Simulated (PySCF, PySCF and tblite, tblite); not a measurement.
**PhCH2CHFCH3 (C9H11F): conformers and averaged spectra**

Which conformers does PhCH2CHFCH3 (C9H11F) (`C[C@@H](F)Cc1ccccc1`) populate, and what do their averaged NMR parameters look like?

Programs: PySCF 2.14.0 with density-fitted response routines of our own, and tblite 0.8.0. All values are computed, except where a source is named. Atoms count from 0 throughout.

### Step 1. The starting structure

21 atoms, charge 0, multiplicity 1; geometry from: MMFF94s geometry.

Bonds of the start (Å): C0–C1 1.53, C0–H10 1.10, C0–H11 1.10, C0–H12 1.09, C1–C3 1.52, C1–F2 1.38, C1–H13 1.09, C3–C4 1.51, C3–H14 1.10, C3–H15 1.08, C4–C5 1.41, C4–C9 1.40, C5–C6 1.39, C5–H16 1.09, C6–C7 1.39, C6–H17 1.08, C7–C8 1.40, C7–H18 1.09, C8–C9 1.39, C8–H19 1.09, C9–H20 1.08.

### Step 2. GFN2-xTB relaxation, conformer 1

The job: settings as JSON, then the geometry in Å.

```
{"job": {"xc": "GFN2-xTB", "basis": "xTB", "kind": "relax"}, "charge": 0, "multiplicity": 1}
C      2.033700    -1.019500     1.286800
C      2.025800    -0.763800    -0.221000
F      2.978000    -1.600200    -0.757600
C      0.691700    -1.062700    -0.894700
C     -0.403900    -0.099100    -0.520900
C     -0.424300     1.188500    -1.087200
C     -1.424400     2.097600    -0.747000
C     -2.416600     1.728100     0.160200
C     -2.411600     0.443200     0.714700
C     -1.416100    -0.461900     0.377900
H      1.729300    -2.049900     1.508000
H      1.343100    -0.340000     1.812400
H      3.027600    -0.876200     1.702900
H      2.357300     0.257300    -0.419000
H      0.380000    -2.089000    -0.652600
H      0.827500    -1.059100    -1.963100
H      0.350600     1.497100    -1.788300
H     -1.432800     3.084000    -1.180900
H     -3.206900     2.431600     0.426300
H     -3.190700     0.157700     1.419600
H     -1.426100    -1.446800     0.823100
```

Command:

```console
OMP_NUM_THREADS=1 python ens_run.py task.json out
```

The driver reads the study from task.json and runs its stages one after another.

The log of the run:

```text
step      E/eV     max force
  0    -805.59100    0.765
  1    -805.63146    0.358
  2    -805.64435    0.257
  3    -805.65112    0.164
  4    -805.65455    0.121
  5    -805.65626    0.083
  6    -805.65734    0.082
  7    -805.65832    0.069
  8    -805.65914    0.061
  9    -805.65966    0.060
 10    -805.66001    0.049
 11    -805.66034    0.042
 12    -805.66072    0.049
 13    -805.66112    0.061
 14    -805.66150    0.046
 15    -805.66187    0.049
 16    -805.66225    0.046
 17    -805.66268    0.050
 18    -805.66306    0.040
 19    -805.66306    0.040
 20    -805.66323    0.035
 21    -805.66346    0.026
 22    -805.66355    0.032
 23    -805.66377    0.039
 24    -805.66392    0.030
 25    -805.66401    0.022
 26    -805.66408    0.020
 27    -805.66417    0.025
 28    -805.66427    0.028
 29    -805.66438    0.030
 30    -805.66449    0.034
 31    -805.66462    0.033
 32    -805.66480    0.039
 33    -805.66501    0.040
 34    -805.66524    0.034
 35    -805.66549    0.039
 36    -805.66581    0.043
 37    -805.66620    0.062
 38    -805.66656    0.050
 39    -805.66681    0.041
 40    -805.66696    0.031
 41    -805.66707    0.031
 42    -805.66716    0.028
 43    -805.66722    0.015
 44    -805.66727    0.016
 45    -805.66732    0.018
 46    -805.66736    0.021
 47    -805.66740    0.014
 48    -805.66743    0.015
 49    -805.66746    0.013
 50    -805.66748    0.014
 51    -805.66750    0.012
 52    -805.66752    0.012
 53    -805.66754    0.013
 54    -805.66756    0.014
 55    -805.66759    0.015
 56    -805.66761    0.009
 57    -805.66762    0.010
 58    -805.66763    0.010
 59    -805.66765    0.010
 60    -805.66766    0.006
 61    -805.66766    0.005
 62    -805.66767    0.006
 63    -805.66767    0.006
 64    -805.66768    0.005
 65    -805.66768    0.006
 66    -805.66769    0.007
 67    -805.66769    0.006
 68    -805.66770    0.006
 69    -805.66770    0.005
 70    -805.66771    0.007
 71    -805.66771    0.007
 72    -805.66772    0.009
 73    -805.66773    0.008
 74    -805.66774    0.007
 75    -805.66775    0.007
 76    -805.66776    0.007
 77    -805.66776    0.009
 78    -805.66777    0.006
 79    -805.66777    0.005
 80    -805.66778    0.005
 81    -805.66778    0.005
 82    -805.66779    0.006
 83    -805.66779    0.005
 84    -805.66780    0.004
```

The energy fell by 0.077 eV, and the atoms moved 0.08 Å (root mean square).

GFN2-xTB relaxation, conformer 2:

The job: settings as JSON, then the geometry in Å.

```
{"job": {"xc": "GFN2-xTB", "basis": "xTB", "kind": "relax"}, "charge": 0, "multiplicity": 1}
C     -3.279100    -0.033900     0.526200
C     -1.920100    -0.292400    -0.076200
F     -2.030000    -0.229800    -1.420800
C     -0.891300     0.749100     0.385500
C      0.528400     0.333400     0.080900
C      1.405400    -0.046900     1.092200
C      2.721100    -0.421500     0.791000
C      3.168300    -0.421600    -0.522600
C      2.299700    -0.053100    -1.548900
C      0.980900     0.328200    -1.247600
H     -4.013500    -0.760100     0.141900
H     -3.653000     0.958700     0.241600
H     -3.275700    -0.096600     1.629000
H     -1.589800    -1.314600     0.181300
H     -0.985000     0.910100     1.477700
H     -1.093600     1.709000    -0.073300
H      1.086400    -0.047900     2.135900
H      3.395900    -0.723600     1.593000
H      4.181100    -0.718300    -0.753900
H      2.641200    -0.050800    -2.575700
H      0.313700     0.623100    -2.057700
```

The log of the run:

```text
step      E/eV     max force
  0    -805.53310    1.159
  1    -805.59915    0.404
  2    -805.61253    0.205
  3    -805.61899    0.175
  4    -805.62217    0.096
  5    -805.62325    0.060
  6    -805.62392    0.067
  7    -805.62453    0.059
  8    -805.62491    0.043
  9    -805.62515    0.033
 10    -805.62515    0.033
 11    -805.62526    0.025
 12    -805.62557    0.028
 13    -805.62567    0.032
 14    -805.62599    0.036
 15    -805.62621    0.036
 16    -805.62648    0.040
 17    -805.62674    0.041
 18    -805.62700    0.034
 19    -805.62718    0.029
 20    -805.62728    0.026
 21    -805.62735    0.020
 22    -805.62742    0.023
 23    -805.62753    0.028
 24    -805.62767    0.035
 25    -805.62785    0.045
 26    -805.62803    0.044
 27    -805.62820    0.033
 28    -805.62837    0.033
 29    -805.62859    0.036
 30    -805.62885    0.041
 31    -805.62911    0.039
 32    -805.62932    0.031
 33    -805.62945    0.032
 34    -805.62958    0.033
 35    -805.62975    0.032
 36    -805.62995    0.035
 37    -805.63010    0.027
 38    -805.63018    0.018
 39    -805.63022    0.020
 40    -805.63026    0.017
 41    -805.63031    0.016
 42    -805.63035    0.014
 43    -805.63039    0.012
 44    -805.63042    0.013
 45    -805.63046    0.015
 46    -805.63051    0.019
 47    -805.63058    0.020
 48    -805.63065    0.023
 49    -805.63074    0.024
 50    -805.63087    0.024
 51    -805.63102    0.029
 52    -805.63118    0.028
 53    -805.63134    0.031
 54    -805.63153    0.036
 55    -805.63182    0.038
 56    -805.63222    0.046
 57    -805.63256    0.043
 58    -805.63280    0.042
 59    -805.63299    0.031
 60    -805.63317    0.035
 61    -805.63337    0.033
 62    -805.63359    0.028
 63    -805.63381    0.033
 64    -805.63400    0.038
 65    -805.63422    0.043
 66    -805.63443    0.036
 67    -805.63478    0.044
 68    -805.63494    0.045
 69    -805.63516    0.036
 70    -805.63560    0.032
 71    -805.63574    0.026
 72    -805.63600    0.026
 73    -805.63612    0.024
 74    -805.63624    0.023
 75    -805.63633    0.021
 76    -805.63638    0.018
 77    -805.63640    0.009
 78    -805.63642    0.010
 79    -805.63644    0.008
 80    -805.63646    0.008
 81    -805.63648    0.008
 82    -805.63649    0.007
 83    -805.63651    0.009
 84    -805.63653    0.008
 85    -805.63655    0.012
 86    -805.63657    0.013
 87    -805.63660    0.012
 88    -805.63663    0.010
 89    -805.63665    0.011
 90    -805.63668    0.012
 91    -805.63671    0.011
 92    -805.63673    0.012
 93    -805.63675    0.010
 94    -805.63676    0.008
 95    -805.63678    0.010
 96    -805.63680    0.013
 97    -805.63684    0.016
 98    -805.63688    0.014
 99    -805.63691    0.015
100    -805.63693    0.015
101    -805.63697    0.012
102    -805.63700    0.013
103    -805.63702    0.010
104    -805.63704    0.007
105    -805.63705    0.006
106    -805.63706    0.004
107    -805.63706    0.004
```

Relaxing gained 0.104 eV and moved the atoms by 0.24 Å on average (rms).

### Step 3. GFN2-xTB relaxation, conformer 3

The job: settings as JSON, then the geometry in Å.

```
{"job": {"xc": "GFN2-xTB", "basis": "xTB", "kind": "relax"}, "charge": 0, "multiplicity": 1}
C      2.432000     0.669000     0.224800
C      2.057700    -0.784400     0.421500
F      1.800200    -0.992100     1.755000
C      0.881600    -1.268400    -0.424500
C     -0.392500    -0.478400    -0.259000
C     -1.095200    -0.469300     0.945900
C     -2.266400     0.272100     1.081700
C     -2.753500     1.008000     0.013200
C     -2.071300     0.996800    -1.204100
C     -0.902700     0.262100    -1.339400
H      1.624000     1.332300     0.577300
H      2.622600     0.885000    -0.825700
H      3.311000     0.921000     0.819300
H      2.940400    -1.408500     0.195500
H      0.652300    -2.307400    -0.147400
H      1.182500    -1.286400    -1.458300
H     -0.715800    -1.032200     1.802800
H     -2.799100     0.264600     2.033800
H     -3.676600     1.580400     0.122400
H     -2.456000     1.573200    -2.039600
H     -0.384000     0.279600    -2.295800
```

The log of the run:

```text
step      E/eV     max force
  0    -805.57121    0.835
  1    -805.60116    0.274
  2    -805.61038    0.211
  3    -805.61625    0.147
  4    -805.61811    0.093
  5    -805.61964    0.070
  6    -805.62057    0.069
  7    -805.62146    0.068
  8    -805.62216    0.061
  9    -805.62275    0.060
 10    -805.62326    0.061
 11    -805.62379    0.052
 12    -805.62437    0.063
 13    -805.62505    0.068
 14    -805.62578    0.058
 15    -805.62654    0.060
 16    -805.62729    0.052
 17    -805.62803    0.054
 18    -805.62867    0.052
 19    -805.62911    0.051
 20    -805.62941    0.044
 21    -805.62968    0.043
 22    -805.63002    0.047
 23    -805.63040    0.056
 24    -805.63074    0.045
 25    -805.63100    0.041
 26    -805.63122    0.037
 27    -805.63122    0.037
 28    -805.63134    0.028
 29    -805.63162    0.033
 30    -805.63173    0.035
 31    -805.63199    0.030
 32    -805.63216    0.031
 33    -805.63233    0.038
 34    -805.63252    0.042
 35    -805.63278    0.040
 36    -805.63308    0.038
 37    -805.63337    0.044
 38    -805.63360    0.043
 39    -805.63382    0.039
 40    -805.63405    0.044
 41    -805.63426    0.032
 42    -805.63443    0.030
 43    -805.63456    0.030
 44    -805.63470    0.029
 45    -805.63487    0.031
 46    -805.63502    0.028
 47    -805.63515    0.028
 48    -805.63528    0.026
 49    -805.63544    0.027
 50    -805.63561    0.029
 51    -805.63580    0.040
 52    -805.63601    0.042
 53    -805.63628    0.035
 54    -805.63659    0.041
 55    -805.63685    0.033
 56    -805.63701    0.027
 57    -805.63712    0.026
 58    -805.63726    0.029
 59    -805.63743    0.031
 60    -805.63757    0.024
 61    -805.63766    0.018
 62    -805.63772    0.023
 63    -805.63779    0.022
 64    -805.63786    0.015
 65    -805.63791    0.015
 66    -805.63795    0.014
 67    -805.63800    0.014
 68    -805.63804    0.013
 69    -805.63807    0.012
 70    -805.63809    0.010
 71    -805.63811    0.010
 72    -805.63813    0.009
 73    -805.63814    0.008
 74    -805.63815    0.009
 75    -805.63817    0.011
 76    -805.63819    0.012
 77    -805.63821    0.014
 78    -805.63824    0.016
 79    -805.63827    0.017
 80    -805.63832    0.016
 81    -805.63838    0.020
 82    -805.63845    0.020
 83    -805.63853    0.022
 84    -805.63861    0.020
 85    -805.63870    0.021
 86    -805.63878    0.019
 87    -805.63883    0.016
 88    -805.63886    0.011
 89    -805.63889    0.013
 90    -805.63893    0.018
 91    -805.63898    0.014
 92    -805.63901    0.012
 93    -805.63903    0.011
 94    -805.63905    0.013
 95    -805.63909    0.017
 96    -805.63913    0.015
 97    -805.63916    0.012
 98    -805.63918    0.011
 99    -805.63919    0.009
100    -805.63920    0.009
101    -805.63921    0.010
102    -805.63923    0.010
103    -805.63924    0.007
104    -805.63925    0.007
105    -805.63926    0.007
106    -805.63927    0.009
107    -805.63928    0.011
108    -805.63931    0.013
109    -805.63934    0.016
110    -805.63937    0.015
111    -805.63939    0.012
112    -805.63941    0.012
113    -805.63944    0.015
114    -805.63948    0.017
115    -805.63951    0.014
116    -805.63954    0.012
117    -805.63955    0.009
118    -805.63957    0.010
119    -805.63958    0.008
120    -805.63959    0.007
121    -805.63960    0.006
122    -805.63960    0.007
123    -805.63961    0.007
124    -805.63962    0.007
125    -805.63963    0.006
126    -805.63964    0.009
127    -805.63966    0.013
128    -805.63968    0.014
129    -805.63971    0.010
130    -805.63972    0.009
131    -805.63974    0.008
132    -805.63976    0.013
133    -805.63978    0.012
134    -805.63980    0.010
135    -805.63981    0.009
136    -805.63983    0.011
137    -805.63985    0.015
138    -805.63987    0.013
139    -805.63990    0.011
140    -805.63992    0.010
141    -805.63994    0.010
142    -805.63996    0.011
143    -805.63998    0.010
144    -805.64000    0.008
145    -805.64001    0.008
146    -805.64002    0.008
147    -805.64003    0.007
148    -805.64004    0.005
149    -805.64005    0.004
150    -805.64006    0.004
```

Relaxing gained 0.069 eV and moved the atoms by 0.17 Å on average (rms).

### Step 4. Shieldings, conformer 1: PBE0/pcSseg-1

The job: settings as JSON, then the geometry in Å.

```
{"job": {"xc": "PBE0", "basis": "pcSseg-1", "kind": "nmr", "pop": true}, "charge": 0, "multiplicity": 1}
C      1.936849    -0.983972     1.286980
C      1.998543    -0.758961    -0.213896
F      2.994495    -1.564986    -0.744668
C      0.682688    -1.091098    -0.925070
C     -0.396312    -0.119367    -0.542115
C     -0.411598     1.159186    -1.087071
C     -1.385965     2.070050    -0.721316
C     -2.359900     1.714148     0.196415
C     -2.354590     0.442797     0.743222
C     -1.378007    -0.466908     0.376486
H      1.690141    -2.022089     1.497355
H      1.177757    -0.339338     1.720685
H      2.899727    -0.757265     1.738077
H      2.303899     0.271568    -0.439242
H      0.391431    -2.110663    -0.666055
H      0.861329    -1.049058    -2.002094
H      0.342877     1.439998    -1.808286
H     -1.387068     3.059459    -1.154737
H     -3.121303     2.424608     0.482073
H     -3.113152     0.157799     1.457523
H     -1.380760    -1.458963     0.805262
```

The log of the run:

```text
coarse grid: 17680 points
cycle   1  E = -448.7221568033  dE =  1.499e+00  |g| = 5.805e-01  |ddm| = 4.261e+00
cycle   2  E = -448.7028693513  dE =  1.929e-02  |g| = 7.181e-01  |ddm| = 1.229e+00
cycle   3  E = -448.7933497991  dE = -9.048e-02  |g| = 8.402e-02  |ddm| = 6.101e-01
cycle   4  E = -448.7944844198  dE = -1.135e-03  |g| = 3.640e-02  |ddm| = 9.755e-02
cycle   5  E = -448.7947597046  dE = -2.753e-04  |g| = 1.129e-02  |ddm| = 4.732e-02
cycle   6  E = -448.7947903674  dE = -3.066e-05  |g| = 3.988e-03  |ddm| = 1.436e-02
cycle   7  E = -448.7947944274  dE = -4.060e-06  |g| = 4.870e-04  |ddm| = 3.782e-03
final grid: 171568 points
cycle   8  E = -448.8607478953  dE = -5.876e-05  |g| = 9.184e-03  |ddm| = 5.232e-02
cycle   9  E = -448.8607409379  dE =  6.957e-06  |g| = 1.123e-02  |ddm| = 2.057e-02
cycle  10  E = -448.8607688189  dE = -2.788e-05  |g| = 1.517e-03  |ddm| = 1.090e-02
cycle  11  E = -448.8607692066  dE = -3.878e-07  |g| = 3.119e-04  |ddm| = 1.480e-03
cycle  12  E = -448.8607692224  dE = -1.577e-08  |g| = 1.494e-04  |ddm| = 3.738e-04
cycle  13  E = -448.8607692282  dE = -5.733e-09  |g| = 3.615e-05  |ddm| = 1.813e-04
cycle  14  E = -448.8607692285  dE = -3.339e-10  |g| = 6.161e-06  |ddm| = 4.224e-05
converged SCF energy = -448.8607692285

GIAO shielding tensors (ppm)
atom      isotropic    diamagn.    paramagn.     s11        s22        s33       span
  0 C      165.480     249.481     -84.001    154.510    158.090    183.841     29.332
  1 C       90.984     247.584    -156.600     55.489     68.591    148.871     93.382
  2 F      366.523     470.443    -103.920    342.943    364.846    391.780     48.838
  3 C      138.188     245.886    -107.698    123.727    133.440    157.398     33.671
  4 C       43.336     263.149    -219.814    -58.717     10.606    178.117    236.834
  5 C       52.528     251.510    -198.983    -54.145     43.209    168.518    222.663
  6 C       52.521     253.825    -201.304    -58.709     38.683    177.589    236.298
  7 C       54.718     254.020    -199.302    -54.974     39.678    179.450    234.424
  8 C       52.334     253.820    -201.486    -59.099     38.912    177.190    236.290
  9 C       51.064     251.671    -200.607    -56.296     46.878    162.610    218.907
 10 H       30.640      30.241       0.400     27.244     28.995     35.682      8.438
 11 H       30.722      32.064      -1.341     24.896     32.427     34.844      9.947
 12 H       30.240      28.294       1.946     26.024     27.491     37.204     11.180
 13 H       26.932      32.018      -5.086     23.482     27.750     29.565      6.083
 14 H       29.091      31.911      -2.821     26.077     28.803     32.392      6.315
 15 H       28.224      30.805      -2.581     24.496     27.763     32.414      7.919
 16 H       24.193      33.334      -9.142     20.315     22.806     29.457      9.142
 17 H       24.063      30.091      -6.028     20.625     24.503     27.061      6.436
 18 H       24.166      29.306      -5.140     20.823     24.990     26.686      5.863
 19 H       24.092      30.290      -6.198     20.683     24.433     27.161      6.478
 20 H       24.245      33.787      -9.541     20.809     22.800     29.127      8.319
```

It took 72 s on 1 thread of Arm Neoverse N1, shared host; peak memory 1.1 GiB.

In short: HOMO -7.24 eV, LUMO -0.35 eV; dipole 1.83 D.

### Step 5. Shieldings, conformer 2: PBE0/pcSseg-1

The job: settings as JSON, then the geometry in Å.

```
{"job": {"xc": "PBE0", "basis": "pcSseg-1", "kind": "nmr", "pop": false}, "charge": 0, "multiplicity": 1}
C     -3.272673    -0.028950     0.557958
C     -1.859085    -0.352411     0.098851
F     -1.895687    -0.649726    -1.253297
C     -0.886075     0.811236     0.319763
C      0.528650     0.398375     0.022055
C      1.323053    -0.151604     1.020179
C      2.613175    -0.567430     0.743899
C      3.122260    -0.443023    -0.537565
C      2.335025     0.098107    -1.539351
C      1.045947     0.516712    -1.260872
H     -3.941558    -0.845697     0.297534
H     -3.625102     0.877446     0.071089
H     -3.289696     0.113541     1.634470
H     -1.485263    -1.262147     0.587869
H     -0.974781     1.133053     1.358369
H     -1.185021     1.634631    -0.331662
H      0.928409    -0.250927     2.022206
H      3.222451    -0.989407     1.530090
H      4.129256    -0.767989    -0.754439
H      2.726152     0.194376    -2.541604
H      0.431643     0.932291    -2.046012
```

The log of the run:

```text
coarse grid: 17680 points
cycle   1  E = -448.7183736047  dE =  1.497e+00  |g| = 5.853e-01  |ddm| = 4.270e+00
cycle   2  E = -448.6952210944  dE =  2.315e-02  |g| = 7.370e-01  |ddm| = 1.247e+00
cycle   3  E = -448.7918582615  dE = -9.664e-02  |g| = 8.763e-02  |ddm| = 6.219e-01
cycle   4  E = -448.7931437700  dE = -1.286e-03  |g| = 3.315e-02  |ddm| = 8.945e-02
cycle   5  E = -448.7933699808  dE = -2.262e-04  |g| = 8.891e-03  |ddm| = 3.929e-02
cycle   6  E = -448.7933867966  dE = -1.682e-05  |g| = 4.331e-03  |ddm| = 1.281e-02
cycle   7  E = -448.7933917957  dE = -4.999e-06  |g| = 3.354e-04  |ddm| = 4.134e-03
final grid: 171568 points
cycle   8  E = -448.8603720613  dE = -5.308e-05  |g| = 9.738e-03  |ddm| = 5.000e-02
cycle   9  E = -448.8603652580  dE =  6.803e-06  |g| = 1.179e-02  |ddm| = 2.027e-02
cycle  10  E = -448.8603951924  dE = -2.993e-05  |g| = 1.475e-03  |ddm| = 1.022e-02
cycle  11  E = -448.8603955593  dE = -3.670e-07  |g| = 2.546e-04  |ddm| = 1.323e-03
cycle  12  E = -448.8603955690  dE = -9.687e-09  |g| = 1.118e-04  |ddm| = 2.815e-04
cycle  13  E = -448.8603955720  dE = -2.988e-09  |g| = 3.924e-05  |ddm| = 1.493e-04
cycle  14  E = -448.8603955724  dE = -4.135e-10  |g| = 5.322e-06  |ddm| = 4.451e-05
converged SCF energy = -448.8603955724

GIAO shielding tensors (ppm)
atom      isotropic    diamagn.    paramagn.     s11        s22        s33       span
  0 C      162.265     247.573     -85.308    143.657    156.477    186.661     43.004
  1 C       90.632     242.356    -151.724     59.853     81.280    130.764     70.911
  2 F      376.675     477.200    -100.525    367.481    374.894    387.649     20.168
  3 C      137.741     249.909    -112.168    125.355    130.720    157.148     31.794
  4 C       41.608     260.651    -219.043    -58.476      6.430    176.870    235.346
  5 C       53.640     251.692    -198.052    -51.575     47.682    164.813    216.388
  6 C       52.860     253.898    -201.038    -58.378     39.939    177.019    235.397
  7 C       55.029     254.066    -199.037    -54.982     40.753    179.317    234.299
  8 C       53.011     254.120    -201.109    -57.859     39.578    177.315    235.174
  9 C       50.506     250.457    -199.951    -57.452     42.529    166.443    223.895
 10 H       29.937      27.329       2.608     26.109     27.166     36.536     10.427
 11 H       30.216      28.618       1.598     26.675     28.995     34.979      8.304
 12 H       30.636      28.699       1.937     26.367     28.865     36.676     10.309
 13 H       27.101      31.817      -4.716     24.168     27.369     29.767      5.599
 14 H       29.144      33.408      -4.264     24.285     30.145     33.002      8.717
 15 H       28.940      32.826      -3.885     25.329     29.413     32.079      6.750
 16 H       24.285      33.882      -9.597     20.474     23.054     29.328      8.854
 17 H       24.078      30.137      -6.059     20.640     24.522     27.071      6.431
 18 H       24.169      29.034      -4.866     20.815     24.989     26.702      5.887
 19 H       24.101      30.078      -5.976     20.675     24.485     27.144      6.469
 20 H       24.082      33.619      -9.537     20.337     22.599     29.310      8.973
```

Run time: 64 s. Hardware: 1 thread of Arm Neoverse N1, shared host; peak memory 1 GiB.

Key values: HOMO -7.08 eV, LUMO -0.16 eV; dipole 1.70 D.

(Continued in part 2 of 2.)
